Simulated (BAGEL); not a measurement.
# B2PH3SO (SMILES B1OBSP1): HF/6-31G(d) (density fitting with qzvpp-jkfit, spherical functions)

What is the vertical ionisation energy of B2PH3SO at HF/6-31G* (density fitting with qzvpp-jkfit, spherical functions)? 

Program for the calculation: BAGEL 1.2.2.

### Step 1. The molecule

B2PH3SO has 8 atoms, charge 0, and is taken as a singlet. SMILES: `B1OBSP1`. The shape is that of a PBE0-D4/def2-TZVP optimisation. This is one conformer, not always the lowest.

Bond lengths: B1–O2 1.361 Å, O2–B3 1.380 Å, B3–S4 1.796 Å, B1–P5 1.928 Å, S4–P5 2.136 Å, B1–H6 1.194 Å, B3–H7 1.190 Å, P5–H8 1.424 Å. Some angles: B1–O2–B3 119.1°, O2–B1–P5 115.1°, O2–B3–S4 118.4°, B3–S4–P5 94.8°, B1–P5–S4 91.8°, O2–B1–H6 120.3°, P5–B1–H6 124.6°, O2–B3–H7 120.4°, S4–B3–H7 121.2°, B1–P5–H8 92.2°.

### Step 2. The energy at HF/6-31G(d) (density fitting with qzvpp-jkfit, spherical functions)

input.json

```json
{ "bagel" : [

{
  "title" : "molecule",
  "basis" : "6-31gs.json",
  "df_basis" : "qzvpp-jkfit",
  "angstrom" : true,
  "geometry" : [
    { "atom" : "B", "xyz" : [      -0.543500,       0.925000,       0.366900 ] },
    { "atom" : "O", "xyz" : [       0.785500,       0.716800,       0.574000 ] },
    { "atom" : "B", "xyz" : [       1.403800,      -0.345600,      -0.052500 ] },
    { "atom" : "S", "xyz" : [       0.410500,      -1.417600,      -1.096800 ] },
    { "atom" : "P", "xyz" : [      -1.355800,      -0.225200,      -0.950400 ] },
    { "atom" : "H", "xyz" : [      -1.118600,       1.785400,       0.962000 ] },
    { "atom" : "H", "xyz" : [       2.569500,      -0.536500,       0.094500 ] },
    { "atom" : "H", "xyz" : [      -2.059300,      -0.959600,       0.046400 ] }
  ]
},

{
  "title" : "hf"
},

{
  "title" : "print",
  "file" : "orbitals.molden",
  "orbitals" : true
}

]}
```

The basis set 6-31G* is read from a file made from the Basis Set Exchange's data (not shown).

Command:

```
$ BAGEL_NUM_THREADS=1 BAGEL input.json > input.out
```

Standard output:

```text
* using 1 threads per process

  ===============================================================
  ===============================================================

  *** Geometry ***

  { "atom" : "B", "xyz" : [     -1.027066,      1.747997,      0.693341 ] },
  { "atom" : "O", "xyz" : [      1.484380,      1.354556,      1.084703 ] },
  { "atom" : "B", "xyz" : [      2.652798,     -0.653089,     -0.099211 ] },
  { "atom" : "S", "xyz" : [      0.775733,     -2.678876,     -2.072652 ] },
  { "atom" : "P", "xyz" : [     -2.562091,     -0.425566,     -1.795996 ] },
  { "atom" : "H", "xyz" : [     -2.113848,      3.373917,      1.817917 ] },
  { "atom" : "H", "xyz" : [      4.855651,     -1.013838,      0.178579 ] },
  { "atom" : "H", "xyz" : [     -3.891513,     -1.813381,      0.087683 ] },

  Number of auxiliary basis functions:      537

  Since a DF basis is specified, we compute 2- and 3-index integrals:
    o Being stored without compression. Storage requirement is 0.030 GB

  Number of basis functions:       84
  Number of electrons      :       52

    * METHOD: MOLECULE                             0.29

  *** RHF ***

  === Nuclear Repulsion ===
   247.7696451636

      * DIIS with orbital gradients will be used.

  === RHF iteration (6-31gs.json) ===
      0       -864.15866304          0.01746490           0.10
      1       -864.26502149          0.01253395           0.09
      2       -864.33093645          0.00163136           0.09
      3       -864.33364402          0.00026331           0.09
      4       -864.33373980          0.00008607           0.09
      5       -864.33375214          0.00002525           0.09
      6       -864.33375341          0.00000801           0.09
      7       -864.33375353          0.00000273           0.09
      8       -864.33375355          0.00000110           0.09
      9       -864.33375355          0.00000034           0.09
     10       -864.33375355          0.00000015           0.09
     11       -864.33375355          0.00000006           0.09
     12       -864.33375355          0.00000002           0.10
     13       -864.33375355          0.00000001           0.10
    * SCF iteration converged.

    * Permanent dipole moment:
           (    0.260968,    -0.259757,    -0.418944) a.u.

    * METHOD: HF                                   1.55

    * METHOD: PRINT                                0.01

  ===============================================================
```

It took 2 s on 1 thread of Arm Neoverse V2, shared host; peak memory 0.13 GiB.

### Step 3. The doublet cation at the same level

job.json

```json
{ "bagel" : [

{
  "title" : "molecule",
  "basis" : "6-31gs.json",
  "df_basis" : "qzvpp-jkfit",
  "angstrom" : "true",
  "geometry" : [
    { "atom" : "B", "xyz" : [      -0.543500,       0.925000,       0.366900 ] },
    { "atom" : "O", "xyz" : [       0.785500,       0.716800,       0.574000 ] },
    { "atom" : "B", "xyz" : [       1.403800,      -0.345600,      -0.052500 ] },
    { "atom" : "S", "xyz" : [       0.410500,      -1.417600,      -1.096800 ] },
    { "atom" : "P", "xyz" : [      -1.355800,      -0.225200,      -0.950400 ] },
    { "atom" : "H", "xyz" : [      -1.118600,       1.785400,       0.962000 ] },
    { "atom" : "H", "xyz" : [       2.569500,      -0.536500,       0.094500 ] },
    { "atom" : "H", "xyz" : [      -2.059300,      -0.959600,       0.046400 ] }
  ]
},

{ "title" : "uhf", "charge" : 1, "nopen" : 1 },

{ "title" : "print", "file" : "orbitals.molden", "orbitals" : "true" }

]}
```

The basis set 6-31G* is read from a file made from the Basis Set Exchange's data (not shown).

Command:

```
$ BAGEL_NUM_THREADS=1 BAGEL job.json > job.out
```

Standard output:

```text
* using 1 threads per process

  ===============================================================
  ===============================================================

  *** Geometry ***

  { "atom" : "B", "xyz" : [     -1.027066,      1.747997,      0.693341 ] },
  { "atom" : "O", "xyz" : [      1.484380,      1.354556,      1.084703 ] },
  { "atom" : "B", "xyz" : [      2.652798,     -0.653089,     -0.099211 ] },
  { "atom" : "S", "xyz" : [      0.775733,     -2.678876,     -2.072652 ] },
  { "atom" : "P", "xyz" : [     -2.562091,     -0.425566,     -1.795996 ] },
  { "atom" : "H", "xyz" : [     -2.113848,      3.373917,      1.817917 ] },
  { "atom" : "H", "xyz" : [      4.855651,     -1.013838,      0.178579 ] },
  { "atom" : "H", "xyz" : [     -3.891513,     -1.813381,      0.087683 ] },

  Number of auxiliary basis functions:      537

  Since a DF basis is specified, we compute 2- and 3-index integrals:
    o Being stored without compression. Storage requirement is 0.030 GB

  Number of basis functions:       84
  Number of electrons      :       52

    * METHOD: MOLECULE                             0.30

  *** Open-shell HF ***

  === Nuclear Repulsion ===
   247.7696451636

      * DIIS with orbital gradients will be used.

  === UHF iteration (6-31gs.json) ===
      0       -863.78627505          0.03729486           0.19
      1       -863.91318598          0.02787477           0.19
      2       -863.96015400          0.01922812           0.19
      3       -864.00142284          0.00144488           0.19
      4       -864.00301653          0.00058981           0.19
      5       -864.00354975          0.00043912           0.19
      6       -864.00406656          0.00032610           0.19
      7       -864.00455970          0.00022397           0.19
      8       -864.00480406          0.00013744           0.19
      9       -864.00489354          0.00011135           0.19
     10       -864.00493056          0.00010550           0.19
     11       -864.00494794          0.00010303           0.19
     12       -864.00500953          0.00009133           0.19
     13       -864.00513768          0.00004418           0.19
     14       -864.00512934          0.00005343           0.19
     15       -864.00515053          0.00001650           0.19
     16       -864.00515137          0.00001222           0.19
     17       -864.00515259          0.00000410           0.19
     18       -864.00515280          0.00000173           0.19
     19       -864.00515284          0.00000111           0.19
     20       -864.00515286          0.00000062           0.19
     21       -864.00515286          0.00000034           0.19
     22       -864.00515286          0.00000017           0.19
     23       -864.00515286          0.00000012           0.19
     24       -864.00515287          0.00000008           0.19
     25       -864.00515287          0.00000006           0.20
     26       -864.00515287          0.00000004           0.19
     27       -864.00515287          0.00000003           0.19
     28       -864.00515287          0.00000002           0.19
     29       -864.00515287          0.00000002           0.19
     30       -864.00515287          0.00000002           0.19
     31       -864.00515287          0.00000001           0.19
     32       -864.00515287          0.00000001           0.19
    * SCF iteration converged.

    * S^2 (UHF) is 0.7702

    * Permanent dipole moment:
           (    1.393838,    -0.265172,     0.174567) a.u.

    * METHOD: UHF                                  6.57

    * METHOD: PRINT                                0.01

  ===============================================================
```

Wall time 7.2 s (1 thread of Arm Neoverse V2, shared host); peak memory 0.13 GiB.

### Step 4. Outcome

Level: HF/6-31G* (density fitting with qzvpp-jkfit, spherical functions).

| quantity | value |
| --- | --- |
| singlet B2PH3SO: total energy | -864.33375 Eh |
| singlet B2PH3SO: dipole moment | 1.42 D |
| singlet B2PH3SO: HOMO energy | -9.88 eV |
| singlet B2PH3SO: LUMO energy | 2.51 eV |
| singlet B2PH3SO: HOMO–LUMO gap | 12.39 eV |
| doublet cation: total energy | -864.00515 Eh |
| doublet cation: ⟨S²⟩ | 0.770 |
| vertical ionisation energy (to the doublet cation) | 8.942 eV |

What this shows: The vertical ionisation energy comes to 8.94 eV (206 kcal/mol). The negative HOMO energy of the first species, 9.88 eV, lies 0.93 eV above that difference.
